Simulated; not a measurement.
**As: properties of a relaxed candidate**

Aim: for this structure of As, see whether it has a gap, which orbitals make up the states near it and how charge is shared, tighten the relaxation and test it by its phonons.

Program: an electronic-structure code. Level of theory: DFT PBE, scalar-relativistic, plane waves, PAW. These are calculated values, not measurements.

1 further run of the same task is left out (it didn't finish).

### 1 The starting structure

Symmetry: P-3m1, No. 164, trigonal system. Conventional cell: a = 3.608 Å, b = 3.608 Å, c = 12.029 Å, α = 90.00°, β = 90.00°, γ = 120.00°. As (site symmetry 3m) is surrounded by 3 As at 2.50 Å.

As a file:

```xyz
4
Lattice="3.6083 0.0000 0.0000 -1.8041 3.1249 0.0000 0.0000 0.0000 12.0292" Properties=species:S:1:pos:R:3 pbc="T T T"
As    0.0000    0.0000    9.6193
As    0.0000    0.0000    2.4099
As    0.0000    2.0832    8.2288
As    1.8041    1.0416    3.8004
```

It is the end of an earlier relaxation with the same method, from a generated guess; it needn't be the stable form of this composition. At a tolerance of 0.02 Å it has space group P-3m1 (No. 164); it has 33.91 Å³/atom, an uncorrected energy of -0.00 eV/atom over the standard state.

### 2 Bands, states and charges

input.yaml

```yaml
crystal:
  lattice:
    - [3.6082791148, 0.0, 0.0]
    - [-1.8041395574, 3.1248613774, 0.0]
    - [0.0, 0.0, 12.0291915137]
  atoms:
    - { symbol: As, position: [0.0, 0.0, 0.7996664874] }
    - { symbol: As, position: [0.0, 0.0, 0.2003335126] }
    - { symbol: As, position: [0.3333333333, 0.6666666667, 0.684066055] }
    - { symbol: As, position: [0.6666666667, 0.3333333333, 0.315933945] }
basis:
  ecutwfc: 420
kpoints:
  mp_grid: { grid: [12, 12, 4] }
  band_path:
    path:
      - [[0.0, 0.0, 0.0], [0.5, 0.0, 0.0], [0.33333333, 0.33333333, 0.0], [0.0, 0.0, 0.0], [0.0, 0.0, 0.5], [0.5, 0.0, 0.5], [0.33333333, 0.33333333, 0.5], [0.0, 0.0, 0.5]]
      - [[0.5, 0.0, 0.5], [0.5, 0.0, 0.0]]
      - [[0.33333333, 0.33333333, 0.5], [0.33333333, 0.33333333, 0.0]]
    npoints: 14
hamiltonian:
  xc: pbe
scf:
  occupations: { method: gaussian, width: 0.02 }
  n_extra_bands: 10
output:
  forces: true
  stress: true
  eigenvalues: true
  populations: true
  dos: { projected: true, de: 0.02, nscf_kmesh: { grid: [18, 18, 6] } }
  bader: true
  write_density: true
  write_potential: true
  elf: true
  volumetric_format: npy
```

Launch:

```console
> dft run input.yaml --threads 1 --pin off --max-ram 2560MiB --backend cpu --events-out ev --progress --plain --runs-dir out
```

Standard output:

```text
Warning: RAYON_NUM_THREADS=1 ignored (pool sized by the plan → 1); use --threads N
scf.n_extra_bands = 10 over 30 filled bands (N_el = 60.0): the run solves 40 bands
Engine: dft, aarch64-unknown-linux-gnu
Pseudopotentials: kind: paw
Pseudopotential: As, paw, valence charge 15, recommended cutoff 420 eV (normal), As.paw
Functional definition: PBE
  parameter kappa = 0.804
  parameter beta = 0.06672455060314922
  exchange = pbe_x(kappa = kappa, mu = beta*pi^2/3)
  correlation = pbe_c(beta = beta)
Crystal: 4 atoms, lattice volume = 135.634 Å³
Basis set: ecut = 420 eV, 2609 PW (Γ), exchange–correlation on 50×50×162 points (8 copies of the dense FFT grid, shifted against one another)
Bands: 40, of which v1, the nominal top of the filled ones, is band 30 counted from 1 (29 counted from 0)
Symmetry: 12 space group operations
Space group: P-3m1 (ITA 164), of the structure as read, at distance tolerance 5.1e-5 Å
k-points: 69 of 576
Non-local potential: As, projectors of the file, l = 0: 2, l = 1: 2, l = 2: 3, l = 3: 1
PAW form: soft (Blöchl's): semilocal exchange-correlation on the pseudo side does not see the compensation charge
PAW one-centre angular grid: As, 590 points (default); XC on 64 Gauss nodes
Initial density: superposition of atomic densities (neutral atoms: chi_scale 0, normalization atom), corrected by the library's trained network
Initial wavefunctions: pseudopotential atomic-orbital guess
Functional: x = pbe(κ = 0.804, μ = 0.2195149727645171), c = pbe(β = 0.06672455060314922)
SCF iter   1: F=—  HF=-19424.547796 eV  |F-HF|=—  |Δ(HF+E_count)|=         —  Δρ=1.36e-3  dr2=2.88e-3  ethr=1.77e-3  ⟨swp⟩=6.3  Hψ=11281  notcnv=0  defer=4
preconditioner: auto → Resta (q_TF=auto, 2.382 Å⁻¹)  ε∞=2.9  [insulator: Δε(μ)=1.338 eV  Ē_g=10.403 eV  σ=0.020 eV  W_gap=1.00  n_scr=38 (ndim 8)  ℏωp=14.3 eV  f_vac=0.295  D(μ)=0.00/eV (n_scr^D=0)  ε∞_Penn≈2.9]
SCF iter   2: F=—  HF=-19424.547910 eV  |F-HF|=—  |Δ(HF+E_count)|=   1.15e-4  Δρ=8.21e-4  dr2=1.14e-3  ethr=4.81e-6  ⟨swp⟩=2.5  Hψ=4728  notcnv=0  defer=266
SCF iter   3: F=—  HF=-19424.548930 eV  |F-HF|=—  |Δ(HF+E_count)|=   1.02e-3  Δρ=2.56e-4  dr2=4.55e-4  ethr=1.89e-6  ⟨swp⟩=2.7  Hψ=4660  notcnv=0  defer=266
SCF iter   4: F=—  HF=-19424.548854 eV  |F-HF|=—  |Δ(HF+E_count)|=   7.59e-5  Δρ=1.32e-4  dr2=3.92e-5  ethr=7.59e-7  ⟨swp⟩=2.9  Hψ=4533  notcnv=0  defer=266
SCF iter   5: F=—  HF=-19424.548870 eV  |F-HF|=—  |Δ(HF+E_count)|=   1.65e-5  Δρ=5.93e-5  dr2=2.04e-5  ethr=6.53e-8  ⟨swp⟩=2.0  Hψ=4571  notcnv=0  defer=266
SCF iter   6: F=—  HF=-19424.548887 eV  |F-HF|=—  |Δ(HF+E_count)|=   1.64e-5  Δρ=2.55e-5  dr2=1.49e-6  ethr=3.40e-8  ⟨swp⟩=2.0  Hψ=2983  notcnv=0  defer=266
SCF iter   7: F=-19424.548888 eV  HF=-19424.548887 eV  |F-HF|=2.98e-7  |Δ(HF+E_count)|=   8.63e-7  Δρ=6.22e-6  dr2=9.32e-8  ethr=1.67e-10  ⟨swp⟩=11.8  Hψ=19588  notcnv=0
SCF 1 converged in 7 iterations: F = -19424.548888 eV  dr2 = 9.32e-8
NSCF: frozen V_eff on 129 k-points
NSCF: frozen V_eff on 202 k-points
SCF converged after 7 iterations
Free energy (F): -19424.548888 eV
Harris-Foulkes:  -19424.548887 eV  (|F-HF|=2.98e-7)
Internal energy: -19424.548888 eV  (E = F + TS)
E sigma→0 (E₀):  -19424.548888 eV
Fermi energy:    4.933699 eV
--- Per-component energies (eV) ---
  E_band       = -1253.123611
  E_kinetic    = 407.792320
  E_local      = -10483.681170  (includes V_loc(G=0)·N_el)
  E_nonlocal   = -2682.960071
  E_hartree    = 5443.977042
  E_xc         = -315.220058
  E_vxc        = -314.319854  (∫ρ·V_xc dr)
  E_paw        = -7338.269294  (= ΣΔE_a)
  E_vpaw       = 932.086367  (= ΣTr[D̂ρ^β])
  E_aug_tail   = 0.000026  (compensation charges beyond the density's cutoff)
  E_ewald      = -4456.187683
  E_smearing   = -0.000000  (= −TS)
  E_closure    = -0.000000  (closes the sum)
  Σ components = -19424.548888   (vs F -19424.548888, Δ=0.00e0)
--- Forces (eV/Å), atoms counted from 1 ---
  atom   1  As     0.00000000    -0.00000000    -0.00449808
  atom   2  As     0.00000000     0.00000000     0.00449808
  atom   3  As     0.00000000     0.00000000     0.00417437
  atom   4  As     0.00000000    -0.00000000    -0.00417437
  max |Σ_I F_I| component: 1.16e-18 eV/Å
--- Stress (GPa, compression-positive) ---
       -0.023365      -0.000000       0.000000
       -0.000000      -0.023365       0.000000
        0.000000       0.000000      -0.002544
  P = ⅓ Tr σ = -0.0164 GPa (-0.164 kbar)
--- Band table (eV; the first three rows and the last of 69) ---
  k-point 0: bands = ["-30.9185", "-30.9185", "-30.9185", "-30.9185", "-30.8811", "-30.8811", "-30.8811", "-30.8811", "-30.8295", "-30.8295", "-30.8082", "-30.8082", "-30.8082", "-30.8082", "-30.7710", "-30.7709", "-30.7570", "-30.7570", "-30.7570", "-30.7570", "-9.2332", "-9.2187", "-3.0249", "-2.8590", "3.2389", "4.2172", "4.2172", "4.2185", "4.2185", "4.2189", "5.9511", "6.4244", "7.7164", "7.7164", "7.7253", "7.7253", "9.8608", "11.2843", "13.2859", "13.8145"]
  k-point 1: bands = ["-30.9185", "-30.9185", "-30.9185", "-30.9185", "-30.8811", "-30.8811", "-30.8811", "-30.8811", "-30.8295", "-30.8295", "-30.8082", "-30.8082", "-30.8082", "-30.8082", "-30.7710", "-30.7709", "-30.7570", "-30.7570", "-30.7570", "-30.7570", "-9.2314", "-9.2205", "-3.0038", "-2.8820", "3.3505", "4.0379", "4.2159", "4.2159", "4.2199", "4.2199", "6.0613", "6.3838", "7.7100", "7.7100", "7.7316", "7.7316", "10.0272", "11.0786", "13.3249", "13.6373"]
  k-point 2: bands = ["-30.9185", "-30.9185", "-30.9185", "-30.9185", "-30.8811", "-30.8811", "-30.8811", "-30.8811", "-30.8295", "-30.8295", "-30.8082", "-30.8082", "-30.8082", "-30.8082", "-30.7710", "-30.7710", "-30.7570", "-30.7570", "-30.7570", "-30.7570", "-9.2285", "-9.2234", "-2.9672", "-2.9205", "3.5829", "3.7440", "4.2151", "4.2151", "4.2207", "4.2207", "6.2202", "6.2864", "7.7062", "7.7062", "7.7354", "7.7354", "10.3158", "10.7501", "13.4193", "13.4493"]
  k-point 68: bands = ["-30.9175", "-30.9175", "-30.8657", "-30.8657", "-30.8643", "-30.8643", "-30.8515", "-30.8515", "-30.8319", "-30.8319", "-30.8274", "-30.8274", "-30.8264", "-30.8264", "-30.7886", "-30.7886", "-30.7876", "-30.7875", "-30.7607", "-30.7607", "-5.7023", "-5.6983", "-5.6983", "-5.6922", "-0.1127", "-0.1127", "2.2036", "2.2445", "2.2445", "2.2899", "6.2350", "6.2350", "8.7683", "8.8156", "8.8302", "8.8302", "12.2108", "12.2108", "12.8648", "13.3743"]
--- Löwdin populations: 4 sites ---
  site symbol       q [e]
     0     As     14.9536
     1     As     14.9536
     2     As     14.9541
     3     As     14.9541
  spilling = 0.003077 (of n_electrons = 60.000000)
--- Bader charges: 4 sites ---
  site symbol  charge [e]  shift [e]
     0     As     -0.0004     0.0000
     1     As     -0.0004     0.0000
     2     As      0.0004     0.0000
     3     As      0.0004     0.0000
  estimated error of the sums over rays = 1.2e-4 e
```

Wall time 1.9 min (1 thread of Arm Neoverse V1, shared host); peak memory 0.8 GiB.

Per atom:

```csv
atom,Löwdin electrons,Bader charge (e),Bader volume (Å³)
As1,14.95,-0.00,30.2
As2,14.95,-0.00,30.2
As3,14.95,+0.00,31.5
As4,14.95,+0.00,31.5
```

The Löwdin counts miss 0.18 of the 60 electrons, which the atomic orbitals do not span, so they are no charges.

bands.tsv at the labelled points (eV, zero at the valence-band top; the bands nearest the gap):

```
point  band 27  band 28  band 29  band 30  band 31  band 32  band 33  band 34
    Γ    -0.05    -0.05    -0.05    -0.05     1.69     2.16     3.45     3.45
    M    -1.92    -1.91    -1.65    -1.55     1.89     1.98     2.89     3.33
    K    -2.10    -2.02    -2.02    -1.93     1.99     1.99     4.15     4.49
    Γ    -0.05    -0.05    -0.05    -0.05     1.69     2.16     3.45     3.45
    A    -0.05    -0.05    -0.04    -0.04     1.96     2.02     3.44     3.44
    L    -1.92    -1.91    -1.71    -1.49     1.81     2.06     2.91     3.36
    H    -2.06    -2.02    -2.02    -1.98     1.97     1.97     4.50     4.55
    A    -0.05    -0.05    -0.04    -0.04     1.96     2.02     3.44     3.44
    L    -1.92    -1.91    -1.71    -1.49     1.81     2.06     2.91     3.36
    M    -1.92    -1.91    -1.65    -1.55     1.89     1.98     2.89     3.33
    H    -2.06    -2.02    -2.02    -1.98     1.97     1.97     4.50     4.55
    K    -2.10    -2.02    -2.02    -1.93     1.99     1.99     4.15     4.49
```

Highest filled and lowest empty level along the path:

```
distance (1/Å)  highest filled (eV)  lowest empty (eV)
          0.00                -0.05               1.69
          0.29                -0.01               2.37
          0.57                -0.38               1.45
          0.86                -1.33               1.70
          1.09                -1.55               2.08
          1.25                -1.56               2.64
          1.42                -1.68               2.19
          1.59                -1.93               1.99
          1.92                -0.88               2.72
          2.25                -0.08               2.55
          2.58                -0.02               2.39
          2.78                -0.05               1.70
          2.86                -0.04               1.77
          2.93                -0.04               1.88
          3.01                -0.04               1.96
          3.30                -0.39               2.31
          3.58                -0.48               1.43
          3.87                -1.29               1.67
          4.10                -1.49               2.01
          4.26                -1.50               2.60
          4.43                -1.62               2.15
          4.59                -1.98               1.97
          4.93                -0.96               2.70
          5.26                -0.34               2.69
          5.59                -0.26               2.62
          5.77                -1.49               1.81
          5.85                -1.51               1.83
          5.92                -1.53               1.86
          6.00                -1.55               1.89
          6.05                -1.97               1.97
          6.13                -1.95               1.98
          6.20                -1.94               1.99
          6.28                -1.93               1.99
```

Counts of states by energy window (eV from the valence-band top), total and by projection:

```csv
from,to,total,As 4s,As 4p
-8,-7,1.70,1.37,0.33
-7,-6,0.00,0.00,0.00
-6,-5,0.00,0.00,0.00
-5,-4,0.34,0.01,0.33
-4,-3,2.96,0.21,2.72
-3,-2,2.64,0.11,2.50
-2,-1,3.24,0.27,2.93
-1,0,2.80,0.26,2.49
0,1,0.02,0.00,0.02
1,2,0.77,0.06,0.65
2,3,3.33,0.19,2.92
3,4,3.51,0.14,3.04
4,5,4.39,0.22,3.81
5,6,0.09,0.00,0.00
6,7,2.77,0.01,0.19
```

A further 46 or so states lie below the table's range.

Density in a lattice plane of the grid's cell (edges 3.61 and 12.03 Å, at 0.000 of the third edge), which holds As.

Ten even steps from ' ' (0.00 e/Å³) to '@' (32.41 e/Å³):
```
                
                
..              
@@::          ::
..              
                
                
                
                
                
                
                
                
                
..              
@@::          ::
..              
                
                
                
```
Columns run along the first of these edges and rows up along the second, over one cell in 8 and 20 even steps from the bottom left corner. Atoms in the plane (fractional): As at (0.00, 0.80), As at (0.00, 0.20).

ELF in the same plane.

Values, 12 rows by 6 columns:
```
0.89 0.83 0.33 0.02 0.33 0.83
0.41 0.69 0.54 0.10 0.54 0.69
0.38 0.56 0.59 0.42 0.59 0.56
0.18 0.27 0.54 0.60 0.54 0.27
0.01 0.06 0.40 0.63 0.40 0.06
0.00 0.00 0.01 0.01 0.01 0.00
0.01 0.06 0.40 0.63 0.40 0.06
0.18 0.27 0.54 0.60 0.54 0.27
0.38 0.56 0.59 0.42 0.59 0.56
0.41 0.69 0.54 0.10 0.54 0.69
0.89 0.83 0.33 0.02 0.33 0.83
0.01 0.01 0.00 0.00 0.00 0.01
```
Columns run along the first of these edges and rows up along the second, over one cell in 6 and 12 even steps from the bottom left corner. Atoms in the plane (fractional): As at (0.00, 0.80), As at (0.00, 0.20).

Both are smooth fields of the valence electrons: close to the nuclei they are not physical.

Maxima of ELF outside the ion cores: 0.91 beside As, off the lines to its neighbours, 1.3 Å from As; 0.76 on the As–As line, 1.2 Å from As.

(Continued in part 2 of 3.)
